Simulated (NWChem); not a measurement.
|  | SMILES | formula | geometry optimised at |
|---|---|---|---|
| A | [NH2][ZrH3] | ZrNH5 | PBE0/def2-SVP |
| B | O[SiH2]O[SiH2]F | Si2H5O2F | PBE0/def2-SVP |
| C | O=S(=O)(O)c1cscn1 | C3H3NO3S2 | PBE-D3(BJ)/def2-SVP |
| D | Br/C=C\F | C2H2BrF | PBE0/def2-SVP |

Problem. Rank by dipole moment, lowest first, as NWChem gives it at MN15-L/def2-SVP; def2 core potentials past Kr. Flexible species stand in one conformer each, which need not be the lowest.

Solution. B (0.98 D), D (2.00 D), A (2.54 D), C (6.66 D)
